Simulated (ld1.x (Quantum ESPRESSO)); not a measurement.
# A TM potential for terbium, from input to tests

Task: generate the file, and judge it by its errors in other configurations, its logarithmic derivatives, its ghosts and its cutoff.

Method: ld1.x (Quantum ESPRESSO) 7.5, PBEsol, scalar-relativistic.

### Step 1. Settings

Typed settings, in words:

```
element                 : terbium (Tb, Z = 65)
type                    : norm-conserving Troullier–Martins (Kleinman–Bylander form)
frozen core             : [Xe]
valence charge          : 11
reference configuration : 4f9 5d0 6s1 6p1
partial waves           : 6s (bound): rc 3.05 bohr; 6p (bound): rc 4.00 bohr; 4f (bound): rc 1.25 bohr; 5d (bound, empty): rc 3.60 bohr
local potential         : the d channel
core correction         : Bessel-smoothed model core, default radius (core density twice the valence density)
```

The nodes and maxima of the atom's own shells, from an earlier all-electron run, set the scale for the radii.

All-electron outer shells of the reference configuration (PBEsol, scalar-relativistic, ld1.x):

```
shell  level (eV)  outermost node (bohr)  outermost maximum (bohr)
   5s      -48.97                   0.64                      1.18
   5p      -26.29                   0.69                      1.35
   6s       -4.49                   1.60                      3.45
   4f       -4.47                      –                      0.56
   5d       -2.33                   0.78                      2.07
   6p       -1.79                   1.94                      4.71
```

### Step 2. Generation

Input file Tb.in:

```
 &input
   title='Tb', zed=65., rel=1, dft='PBESOL', iswitch=3,
   config='[Xe] 4f9 5d0 6s1 6p1',
   nld=4, rlderiv=4.35, eminld=-2.0, emaxld=5.0, deld=0.02
 /
 &inputp
   pseudotype=2, tm=.true., lloc=2,
   nlcc=.true., new_core_ps=.true.,
   file_pseudopw='Tb.UPF', file_wfcaegen='ae.wfc', file_wfcncgen='nc.wfc', file_beta='beta', file_chi='chi'
 /
4
6S  1  0   1.00   0.00  3.05  3.05  0.0
6P  2  1   1.00   0.00  4.00  4.00  0.0
4F  4  3   9.00   0.00  1.25  1.25  0.0
5D  3  2   0.00   0.00  3.60  3.60  0.0
 &test
   configts(1)='4f9 5d0 6s1 6p1'
 /
```

Command:

```bash
ld1.x < Tb.in > Tb.out
```

The output, Tb.out (without the banner and most projector matrices):

```text
     Program LD1 v.7.5
     --------------------------- All-electron run ----------------------------

     Tb
     scalar relativistic calculation

     atomic number is 65.00
     dft =PBESOL   lsd =0 sic =0 latt =0  beta=0.20 tr2=1.0E-14
     Exchange-correlation= PBESOL
                           (   1   4  10   8   0   0   0)
     mesh =1263 r(mesh) =  99.54529 a.u. xmin = -7.00 dx = 0.01250
     1 Ry =  13.60569312 eV, c = 137.03599908

     n l     nl                  e(Ry)          e(Ha)          e(eV)
     1 0     1S 1( 2.00)     -3810.3382     -1905.1691    -51842.2926
     2 0     2S 1( 2.00)      -631.7385      -315.8693     -8595.2405
     2 1     2P 1( 6.00)      -561.4100      -280.7050     -7638.3724
     3 0     3S 1( 2.00)      -140.1772       -70.0886     -1907.2076
     3 1     3P 1( 6.00)      -118.4927       -59.2464     -1612.1754
     4 0     4S 1( 2.00)       -27.8245       -13.9123      -378.5719
     4 1     4P 1( 6.00)       -20.6856       -10.3428      -281.4416
     3 2     3D 1(10.00)       -90.2353       -45.1176     -1227.7136
     5 0     5S 1( 2.00)        -3.5995        -1.7997       -48.9736
     5 1     5P 1( 6.00)        -1.9323        -0.9661       -26.2902
     4 2     4D 1(10.00)       -10.8918        -5.4459      -148.1899
     4 3     4F 1( 9.00)        -0.3286        -0.1643        -4.4705
     5 2     5D 1( 0.00)        -0.1716        -0.0858        -2.3343
     6 0     6S 1( 1.00)        -0.3300        -0.1650        -4.4901
     6 1     6P 1( 1.00)        -0.1314        -0.0657        -1.7883

     final scf error:  6.3E-15 reached in  38 iterations

     Etot =  -23409.836245 Ry,  -11704.918123 Ha, -318507.048011 eV

     Ekin =   25196.337616 Ry,   12598.168808 Ha,  342813.637430 eV
     Encl =  -57214.401317 Ry,  -28607.200658 Ha, -778441.586533 eV
     Eh   =    9112.007303 Ry,    4556.003652 Ha,  123975.175101 eV
     Exc  =    -503.779848 Ry,    -251.889924 Ha,   -6854.274009 eV

     normalization and overlap integrals

     s(1S/1S) =  1.000000  <r> =   0.0215  <r2> =    0.0006  r(max) =   0.0136
     s(2S/2S) =  1.000000  <r> =   0.0915  <r2> =    0.0099  r(max) =   0.0772
     s(2P/2P) =  1.000000  <r> =   0.0809  <r2> =    0.0080  r(max) =   0.0632
     s(3S/3S) =  1.000000  <r> =   0.2395  <r2> =    0.0655  r(max) =   0.2205
     s(3P/3P) =  1.000000  <r> =   0.2382  <r2> =    0.0657  r(max) =   0.2150
     s(4S/4S) =  1.000000  <r> =   0.5416  <r2> =    0.3311  r(max) =   0.5031
     s(4P/4P) =  1.000000  <r> =   0.5738  <r2> =    0.3746  r(max) =   0.5289
     s(3D/3D) =  1.000000  <r> =   0.2166  <r2> =    0.0551  r(max) =   0.1761
     s(5S/5S) =  1.000000  <r> =   1.3260  <r2> =    1.9807  r(max) =   1.1772
     s(5P/5P) =  1.000000  <r> =   1.5696  <r2> =    2.8068  r(max) =   1.3507
     s(4D/4D) =  1.000000  <r> =   0.6240  <r2> =    0.4521  r(max) =   0.5491
     s(4F/4F) =  1.000000  <r> =   0.9052  <r2> =    1.1402  r(max) =   0.5561
     s(5D/5D) =  1.000000  <r> =   3.1514  <r2> =   12.5162  r(max) =   2.0660
     s(6S/6S) =  1.000000  <r> =   4.0674  <r2> =   18.8093  r(max) =   3.4491
     s(6P/6P) =  1.000000  <r> =   5.6370  <r2> =   36.3225  r(max) =   4.7144

     ------------------------ End of All-electron run ------------------------

     --------------------- Generating NC pseudopotential ---------------------

      Generating local pot.: lloc=2, matching radius rcloc =   3.6000

      Computing core charge for nlcc:

       r > 0.86 : true rho core
      Core charge pseudized with two Bessel functions
      Integrated core pseudo-charge :  30.07

      Wfc   6S  rcut= 3.082  Using Troullier-Martins method

      Wfc   6P  rcut= 3.958  Using Troullier-Martins method

      Wfc   4F  rcut= 1.253  Using Troullier-Martins method

     ------------------- End of pseudopotential generation -------------------

     [... the all-electron block is printed once more ...]


     Computing logarithmic derivative in   4.34655
     Computing logarithmic derivative in   4.34655
     Computing the partial wave expansion
     R is outside the sphere for l=    0 j= 0.00
     R is outside the sphere for l=    1 j= 0.00
       no projector for channel:   2
     R is outside the sphere for l=    3 j= 0.00

     ---------------------- Testing the pseudopotential ----------------------

     Tb
     scalar relativistic calculation

     atomic number is 65.00   valence charge is 11.00
     dft =PBESOL   lsd =0 sic =0 latt =0  beta=0.20 tr2=1.0E-14
     mesh =1263 r(mesh) =  99.54529 xmin = -7.00 dx = 0.01250

     n l     nl             e AE (Ry)        e PS (Ry)    De AE-PS (Ry)
     4 3     4F   1( 9.00)       -0.32858       -0.32857       -0.00001
     3 2     5D   1( 0.00)       -0.17156       -0.17156        0.00000
     1 0     6S   1( 1.00)       -0.33002       -0.33002        0.00000
     2 1     6P   1( 1.00)       -0.13144       -0.13144       -0.00000

     eps = 3.3E-15  iter = 10

     Etot =  -23409.836245 Ry,  -11704.918123 Ha, -318507.048011 eV
     Etotps =  -177.565804 Ry,     -88.782902 Ha,   -2415.905834 eV

     Ekin =     264.902688 Ry,     132.451344 Ha,    3604.184682 eV
     Encl =    -199.141617 Ry,     -99.570808 Ha,   -2709.459722 eV
     Ehrt =      90.692135 Ry,      45.346067 Ha,    1233.929351 eV
     Ecxc =    -113.464128 Ry,     -56.732064 Ha,   -1543.758111 eV
     (Ecc =     -84.955999 Ry,     -42.478000 Ha,   -1155.885253 eV)
     Epseu=    -220.554881 Ry,    -110.277441 Ha,   -3000.802034 eV

     ---------------------- End of pseudopotential test ----------------------
```

Wall time 2.3 s (1 thread of Neoverse-V1, shared host). (Generation and the later configuration tests together.)

All-electron and pseudo partial waves u(r) = r·R(r), from the program's wave files:

| r (bohr) | 6s AE | 6s PS |
| --- | --- | --- |
| 0.200 | -0.0982 | 0.0124 |
| 0.400 | 0.1523 | 0.0258 |
| 0.600 | 0.0298 | 0.0411 |
| 0.800 | -0.1724 | 0.0597 |
| 1.000 | -0.2552 | 0.0828 |
| 1.200 | -0.2231 | 0.1117 |
| 1.400 | -0.1242 | 0.1478 |
| 1.600 | 0.0009 | 0.1918 |
| 1.800 | 0.1269 | 0.2436 |
| 2.000 | 0.2402 | 0.3013 |
| 2.200 | 0.3353 | 0.3614 |
| 2.400 | 0.4107 | 0.4191 |
| 2.600 | 0.4675 | 0.4693 |
| 2.800 | 0.5081 | 0.5082 |
| 3.000 | 0.5348 | 0.5348 |
| 3.200 | 0.5502 | 0.5502 |
| 3.400 | 0.5561 | 0.5561 |
| 3.600 | 0.5544 | 0.5544 |
| 3.800 | 0.5462 | 0.5462 |
| 4.000 | 0.5329 | 0.5329 |
| 4.200 | 0.5155 | 0.5155 |
| 4.400 | 0.4951 | 0.4951 |
| 4.600 | 0.4726 | 0.4726 |
| 4.800 | 0.4485 | 0.4485 |
| 5.000 | 0.4235 | 0.4235 |
| 5.200 | 0.3981 | 0.3981 |

### Step 3. Configuration tests

Input file Tb.test.in:

```
 &input
   title='Tb', zed=65., rel=1, dft='PBESOL', iswitch=2,
   config='[Xe] 4f9 5d0 6s1 6p1'
 /
 &test
   file_pseudo='Tb.UPF', nconf=8,
   configts(1)='4f9 5d0 6s1 6p1',
   configts(2)='4f9 5d0 6s2 6p0',
   configts(3)='4f9 5d0 6s1 6p0',
   configts(4)='4f9 5d0 6s0 6p0',
   configts(5)='4f8 5d0 6s2 6p0',
   configts(6)='4f8 5d1 6s1 6p0',
   configts(7)='4f7 5d0 6s0 6p0',
   configts(8)='4f10 5d0 6s0 6p0'
 /
```

Command:

```bash
ld1.x < Tb.test.in > Tb.test.out
```

Tb.test.out, the pseudopotential blocks, each with the warnings that came before it:

```text
     ---------------------- Testing the pseudopotential ----------------------

     Tb
     scalar relativistic calculation

     atomic number is 65.00   valence charge is 11.00
     dft =PBESOL   lsd =0 sic =0 latt =0  beta=0.20 tr2=1.0E-14
     mesh =1263 r(mesh) =  99.54529 xmin = -7.00 dx = 0.01250

     n l     nl             e AE (Ry)        e PS (Ry)    De AE-PS (Ry)
     4 3     4F   1( 9.00)       -0.32858       -0.32857       -0.00001
     3 2     5D   1( 0.00)       -0.17156       -0.17156        0.00000
     1 0     6S   1( 1.00)       -0.33002       -0.33002        0.00000
     2 1     6P   1( 1.00)       -0.13144       -0.13144       -0.00000

     eps = 3.5E-15  iter = 10

     Etot =  -23409.836245 Ry,  -11704.918123 Ha, -318507.048011 eV
     Etotps =  -177.565804 Ry,     -88.782902 Ha,   -2415.905837 eV

     Ekin =     264.902688 Ry,     132.451344 Ha,    3604.184680 eV
     Encl =    -199.141617 Ry,     -99.570808 Ha,   -2709.459724 eV
     Ehrt =      90.692135 Ry,      45.346067 Ha,    1233.929352 eV
     Ecxc =    -113.464128 Ry,     -56.732064 Ha,   -1543.758111 eV
     (Ecc =     -84.955999 Ry,     -42.478000 Ha,   -1155.885253 eV)
     Epseu=    -220.554881 Ry,    -110.277441 Ha,   -3000.802034 eV

     ---------------------- End of pseudopotential test ----------------------

     Warning: n=4, l=3 expected 0 nodes, found 1
     ---------------------- Testing the pseudopotential ----------------------

     Tb
     [...]
     n l     nl             e AE (Ry)        e PS (Ry)    De AE-PS (Ry)
     4 3     4F   1( 9.00)       -0.22576       -0.22127       -0.00448
     3 2     5D   1( 0.00)       -0.09690       -0.09482       -0.00208
     1 0     6S   1( 2.00)       -0.27360       -0.27285       -0.00075
     2 1     6P   1( 0.00)       -0.08480       -0.08545        0.00065

     eps = 2.9E-15  iter = 12

     Etot =  -23410.029872 Ry,  -11705.014936 Ha, -318509.682433 eV
     Etotps =  -177.758848 Ry,     -88.879424 Ha,   -2418.532329 eV
     dEtot_ae =      -0.193626 Ry
     dEtot_ps =      -0.193044 Ry,   Delta E=      -0.000583 Ry

     [...]
     ---------------------- End of pseudopotential test ----------------------

     ---------------------- Testing the pseudopotential ----------------------

     Tb
     [...]
     n l     nl             e AE (Ry)        e PS (Ry)    De AE-PS (Ry)
     4 3     4F   1( 9.00)       -0.69342       -0.68862       -0.00480
     3 2     5D   1( 0.00)       -0.51242       -0.51134       -0.00108
     1 0     6S   1( 1.00)       -0.64166       -0.64173        0.00007
     2 1     6P   1( 0.00)       -0.39401       -0.39569        0.00167

     eps = 1.7E-15  iter =  9

     Etot =  -23409.575763 Ry,  -11704.787881 Ha, -318503.503969 eV
     Etotps =  -177.305092 Ry,     -88.652546 Ha,   -2412.358669 eV
     dEtot_ae =       0.260482 Ry
     dEtot_ps =       0.260712 Ry,   Delta E=      -0.000230 Ry

     [...]
     ---------------------- End of pseudopotential test ----------------------

     Warning: n=2, l=1 expected 0 nodes, found 1
     ---------------------- Testing the pseudopotential ----------------------

     Tb
     [...]
     n l     nl             e AE (Ry)        e PS (Ry)    De AE-PS (Ry)
     4 3     4F   1( 9.00)       -1.23856       -1.23620       -0.00236
     3 2     5D   1( 0.00)       -0.99389       -0.99834        0.00445
     1 0     6S   1( 0.00)       -1.04021       -1.04526        0.00504  !
     2 1     6P   1( 0.00)       -0.72765       -0.80077        0.07312  !

     eps = 4.5E-15  iter =  8

     Etot =  -23408.736860 Ry,  -11704.368430 Ha, -318492.090118 eV
     Etotps =  -176.463978 Ry,     -88.231989 Ha,   -2400.914735 eV
     dEtot_ae =       1.099385 Ry
     dEtot_ps =       1.101826 Ry,   Delta E=      -0.002441 Ry

     [...]
     ---------------------- End of pseudopotential test ----------------------

     BEWARE! Errors in PS-KS equations
     Warning: n=1, l=0 expected 0 nodes, found 1
     Warning: n=3, l=2 expected 0 nodes, found 1
     ---------------------- Testing the pseudopotential ----------------------

     Tb
     [...]
     n l     nl             e AE (Ry)        e PS (Ry)    De AE-PS (Ry)
     4 3     4F   1( 8.00)       -1.30324       -1.80750        0.50426  !
     3 2     5D   1( 0.00)       -0.72415       -0.72415        0.00000
     1 0     6S   1( 2.00)       -0.76145       -0.76145        0.00000
     2 1     6P   1( 0.00)       -0.47066       -0.47066        0.00000

     eps = 1.1E-22  iter =  6

     Etot =  -23409.287514 Ry,  -11704.643757 Ha, -318499.582138 eV
     Etotps =  -100.938894 Ry,     -50.469447 Ha,   -1373.343613 eV
     dEtot_ae =       0.548732 Ry
     dEtot_ps =      76.626910 Ry,   Delta E=     -76.078179 Ry

     [...]
     ---------------------- End of pseudopotential test ----------------------

     BEWARE! Errors in PS-KS equations
     ---------------------- Testing the pseudopotential ----------------------

     Tb
     [...]
     n l     nl             e AE (Ry)        e PS (Ry)    De AE-PS (Ry)
     4 3     4F   1( 8.00)       -1.13323       -1.84588        0.71265  !
     3 2     5D   1( 1.00)       -0.61526       -1.14108        0.52582  !
     1 0     6S   1( 1.00)       -0.69272       -0.83326        0.14054  !
     2 1     6P   1( 0.00)       -0.42253       -0.42253        0.00000

     eps = 9.1E-15  iter = 29

     Etot =  -23409.229536 Ry,  -11704.614768 Ha, -318498.793315 eV
     Etotps =  -176.838283 Ry,     -88.419142 Ha,   -2406.007416 eV
     dEtot_ae =       0.606709 Ry
     dEtot_ps =       0.727521 Ry,   Delta E=      -0.120812 Ry

     [...]
     ---------------------- End of pseudopotential test ----------------------

     ---------------------- Testing the pseudopotential ----------------------

     Tb
     [...]
     n l     nl             e AE (Ry)        e PS (Ry)    De AE-PS (Ry)
     4 3     4F   1( 7.00)       -3.99828       -4.54584        0.54756  !
     3 2     5D   1( 0.00)       -2.75991       -2.89494        0.13504  !
     1 0     6S   1( 0.00)       -2.36491       -2.36491        0.00000
     2 1     6P   1( 0.00)       -1.87586       -1.87586        0.00000

     eps = 3.3E-15  iter =  7

     Etot =  -23403.627199 Ry,  -11701.813599 Ha, -318422.569633 eV
     Etotps =  -170.880408 Ry,     -85.440204 Ha,   -2324.946394 eV
     dEtot_ae =       6.209046 Ry
     dEtot_ps =       6.685396 Ry,   Delta E=      -0.476350 Ry

     [...]
     ---------------------- End of pseudopotential test ----------------------

     BEWARE! Errors in PS-KS equations
     ---------------------- Testing the pseudopotential ----------------------

     Tb
     [...]
     n l     nl             e AE (Ry)        e PS (Ry)    De AE-PS (Ry)
     4 3     4F   1(10.00)       -0.26119       -0.02351       -0.23768  !
     3 2     5D   1( 0.00)       -0.34935       -0.34935        0.00000
     1 0     6S   1( 0.00)       -0.52947       -0.52947        0.00000
     2 1     6P   1( 0.00)       -0.31611       -0.31611        0.00000

     eps = 1.1E-26  iter =  7

     Etot =  -23409.452635 Ry,  -11704.726317 Ha, -318501.828725 eV
     Etotps =   -85.191072 Ry,     -42.595536 Ha,   -1159.083579 eV
     dEtot_ae =       0.383610 Ry
     dEtot_ps =      92.374732 Ry,   Delta E=     -91.991122 Ry

     [...]
     ---------------------- End of pseudopotential test ----------------------
```

3 tests gave no usable energy difference (4f8 5d0 6s2 6p0; 4f8 5d1 6s1 6p0; 4f10 5d0 6s0 6p0).

Excitation and ionisation energies from 4f9 5d0 6s1 6p1, with the error of the potential. A star marks tests that logged a warning.

| valence configuration | charge | ΔE all-electron (eV) | error AE − PS (meV) |
| --- | --- | --- | --- |
| 4f9 5d0 6s2 6p0 * | 0 | -2.634 | -7.9 |
| 4f9 5d0 6s1 6p0 | +1 | 3.544 | -3.1 |
| 4f9 5d0 6s0 6p0 * | +2 | 14.958 | -33 |
| 4f7 5d0 6s0 6p0 | +4 | 84.478 | -6481 |

### Step 4. Scattering by logarithmic derivatives

Taken from the files of the generation run. The phase is arctan(r·u′/u) with u = r·R, unwrapped, with energies in Ry. A pole is an energy at which the radial function vanishes at the test radius. The pseudo phase is shifted by a multiple of π to meet the all-electron one at the reference energy. Levels narrower than the energy grid can be missing from the poles. The last column is the largest difference on the grid between −1 and +1 Ry.

| channel | radius (bohr) | reference (Ry) | poles AE | poles PS | window around the reference with phases within 0.05 rad (Ry) | largest difference near zero (rad) |
| --- | --- | --- | --- | --- | --- | --- |
| s | 4.35 | -0.33 | 0.20, 3.22 | -1.17, 0.20, 2.91 | -1.1 to 1.3 | 0.003 |
| p | 4.35 | -0.13 | -1.93, 0.83, 4.08 | 0.14, 0.96, 3.94 | -1.9 to 0.0 | 3.107 |
| d | 4.35 | -0.17 | -0.00, 2.08 | -0.00, 2.19 | below 0.6 | 0.248 |
| f | 4.35 | -0.33 | -0.33, 1.54, 4.07 | -0.33, 1.56, 4.29 | below 0.6 | 0.066 |

Phases (rad) along the scan:

| E (Ry) | p AE | p PS | d AE | d PS |
| --- | --- | --- | --- | --- |
| -2.00 | 1.367 | -1.750 | 1.403 | 1.403 |
| -1.52 | -1.776 | -1.783 | 1.376 | 1.376 |
| -1.04 | -1.837 | -1.843 | 1.328 | 1.329 |
| -0.56 | -1.990 | -1.997 | 1.194 | 1.195 |
| -0.08 | -3.092 | -3.096 | -1.414 | -1.413 |
| 0.40 | -4.527 | -7.598 | -1.908 | -1.893 |
| 0.88 | -4.726 | -7.833 | -3.382 | -3.134 |
| 1.36 | -4.842 | -7.943 | -4.500 | -4.459 |
| 1.84 | -5.050 | -8.092 | -4.668 | -4.647 |
| 2.32 | -6.679 | -9.059 | -4.752 | -4.732 |
| 2.80 | -7.623 | -10.732 | -4.839 | -4.808 |
| 3.28 | -7.763 | -10.907 | -5.041 | -4.942 |
| 3.76 | -7.825 | -10.976 | -6.919 | -5.908 |
| 4.24 | -7.868 | -11.026 | -7.655 | -7.586 |
| 4.72 | -7.908 | -11.081 | -7.770 | -7.751 |

### Step 5. Cutoff and ghost test in a Bessel basis

This step uses the generator's waves and projectors in a separate script. Basis: spherical Bessel functions vanishing at 20 bohr, q² up to the cutoff; potential fixed at the reference.

All-electron valence levels (Ry): 6s -0.3300, 6p -0.1314, 4f -0.3286, 5d -0.1716. The lowest levels of each channel (Ry) by cutoff; the last column sums, over occupied levels, occupation times the distance from the level at 400 Ry. A positive value at high cutoff is not a bound level.

| cutoff (Ry) | s #1 | s #2 | p #1 | f #1 | d #1 | Σ f·Δε (mRy) |
| --- | --- | --- | --- | --- | --- | --- |
| 8 | -1.0480 | -0.3294 | -0.1314 | 0.0748 | -0.1475 | 3630.6 |
| 15 | -1.1609 | -0.3299 | -0.1314 | 0.0748 | -0.1713 | 3629.9 |
| 25 | -1.1624 | -0.3300 | -0.1314 | 0.0748 | -0.1716 | 3629.8 |
| 40 | -1.1624 | -0.3300 | -0.1314 | 0.0748 | -0.1716 | 3629.8 |
| 55 | -1.1624 | -0.3300 | -0.1314 | 0.0748 | -0.1716 | 3629.8 |
| 90 | -1.1624 | -0.3300 | -0.1314 | 0.0748 | -0.1716 | 3629.6 |
| 120 | -1.1624 | -0.3300 | -0.1314 | 0.0747 | -0.1716 | 3628.5 |
| 180 | -1.1624 | -0.3300 | -0.1314 | -0.2796 | -0.1716 | 439.8 |
| 260 | -1.1624 | -0.3300 | -0.1314 | -0.3281 | -0.1716 | 3.7 |
| 400 | -1.1624 | -0.3300 | -0.1314 | -0.3285 | -0.1716 | 0.0 |

The sum stays within 10 mRy from 260 Ry and within 1 mRy only somewhere over 300 Ry. The sum leaves out empty levels, which can need more. Ghost test: ghost state, bound below the all-electron valence or empty levels of the same l: s at -15.8 eV.

### Step 6. Summary of results

| quantity | value |
| --- | --- |
| cutoffs for 10 and 1 mRy, occupied levels | 260 Ry and over 300 Ry |
| bound ghosts | s at -15.82 eV |
| largest test error (AE − PS) | -6481 meV, for 4f7 5d0 6s0 6p0 (3 tests unsolved) |
| largest phase difference near zero energy, channels read | 3.107 rad |

**Reading.** A bound ghost (s) makes it unfit for use: electrons can fall into a state that the atom doesn't have. The worst unpolarised test, 4f7 5d0 6s0 6p0, is off by 6481 meV on 84.5 eV; by total energies transferability rates as poor. That test lies far up in energy; among those under 40 eV, nearer to bonding, the largest error is 33 meV. Of the tests 3 gave no usable energy difference, which is a warning in itself. It counts as very hard, with 260 Ry needed at the looser tolerance. The tighter tolerance needs over 300 Ry, and converged work needs a cutoff nearer that. The slowest occupied level is 4f: taken alone it needs 260 Ry to come within 1 mRy, against 8 Ry for 6s. Of the channels read, p scatters worst near zero energy, by up to 3.11 rad. A step near π is an extra or missing state, not a misfit of shape. The pseudo curves have poles with no partner nearby in the atom's: s at -1.17 Ry, p at 0.14 Ry. At positive energy that is a spurious or a displaced resonance. All of this concerns the isolated atom, not yet a solid.
